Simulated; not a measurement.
# Cu4Re3: one candidate of a structure search, part 3 of 4

Where does this trial cell of Cu4Re3 go when cell and atoms are let free?

DFT PBE, scalar-relativistic, plane waves, PAW. Earlier steps stand in the parts before.

### Step 4. Spin check on a coarse mesh

The input, input.yaml:

```yaml
crystal:
  lattice:
    - [4.8806416401, 0.0, 0.0]
    - [0.0, 4.8806416401, 0.0]
    - [0.0, 0.0, 4.8806416401]
  atoms:
    - { symbol: Cu, position: [0.0, 0.0, 0.0] }
    - { symbol: Cu, position: [0.0, 0.5, 0.5] }
    - { symbol: Cu, position: [0.5, 0.0, 0.5] }
    - { symbol: Cu, position: [0.5, 0.5, 0.0] }
    - { symbol: Re, position: [0.5, 0.0, 0.0], spin: 1.0 }
    - { symbol: Re, position: [0.0, 0.5, 0.0], spin: 1.0 }
    - { symbol: Re, position: [0.0, 0.0, 0.5], spin: 1.0 }
basis:
  ecutwfc: 420
kpoints:
  mp_grid: { grid: [4, 4, 4] }
hamiltonian:
  xc: pbe
scf:
  occupations: { method: gaussian, width: 0.1 }
  lower_state_search: "off"
output:
  forces: true
  stress: true
  eigenvalues: true
  populations: true
magnetization:
  spin_polarized: true
```

Started as:

```sh
dft run input.yaml --threads 1 --pin off --max-ram 2560MiB --backend cpu --events-out ev --progress --plain --runs-dir out
```

What it wrote, cut to the lines that bear on the results:

```text
[...]
SCF converged after 21 iterations
Magnetization: -0.0001 μB (60.4999 up, 60.5001 down)
Absolute magnetization: 0.0001 μB (∫|ρ↑−ρ↓|, with the PAW one-centre terms)
Spin contamination: 0.0000 ħ² per cell (⟨S²⟩ above its minimum at these occupations)
[...]
Free energy (F): -59093.674170 eV
[...]
E sigma→0 (E₀):  -59093.654635 eV
Entropy (-TS):   -0.039070 eV (-5.581 meV/atom)
Fermi energy:    14.879490 eV
[...]
        0.000000       0.000000       0.220600
  P = ⅓ Tr σ = 0.2206 GPa (2.206 kbar)
--- Band table (eV; the first three rows and the last of 20) ---
[...]
--- Löwdin populations: 7 sites ---
  site symbol       q [e]    m [muB]
     0     Cu     18.5530    -0.0000
     1     Cu     18.6015    -0.0000
     2     Cu     18.6015    -0.0000
     3     Cu     18.6015    -0.0000
     4     Re     15.1458    -0.0000
     5     Re     15.1458    -0.0000
     6     Re     15.1458    -0.0000
  spilling = 0.009959 (of n_electrons = 121.000000)
```

Run time: 20 s. Hardware: 1 thread of Intel Xeon Platinum 8488C (Sapphire Rapids), shared host; peak memory 0.54 GiB.

Site by site:

| atom | Löwdin electrons |
| --- | --- |
| Cu1 | 18.55 |
| Cu2 | 18.60 |
| Cu3 | 18.60 |
| Cu4 | 18.60 |
| Re5 | 15.15 |
| Re6 | 15.15 |
| Re7 | 15.15 |

The Löwdin counts miss 1.21 of the 121 electrons, which the atomic orbitals do not span, so they are no charges.

The same cell is solved with trial moments on Re. The largest site moment that stays is 0.00 μB and the cell's total 0.00 μB. The workflow keeps spin only above 0.25 μB on a site, so the next run goes without spin.

(Continued in part 4 of 4.)
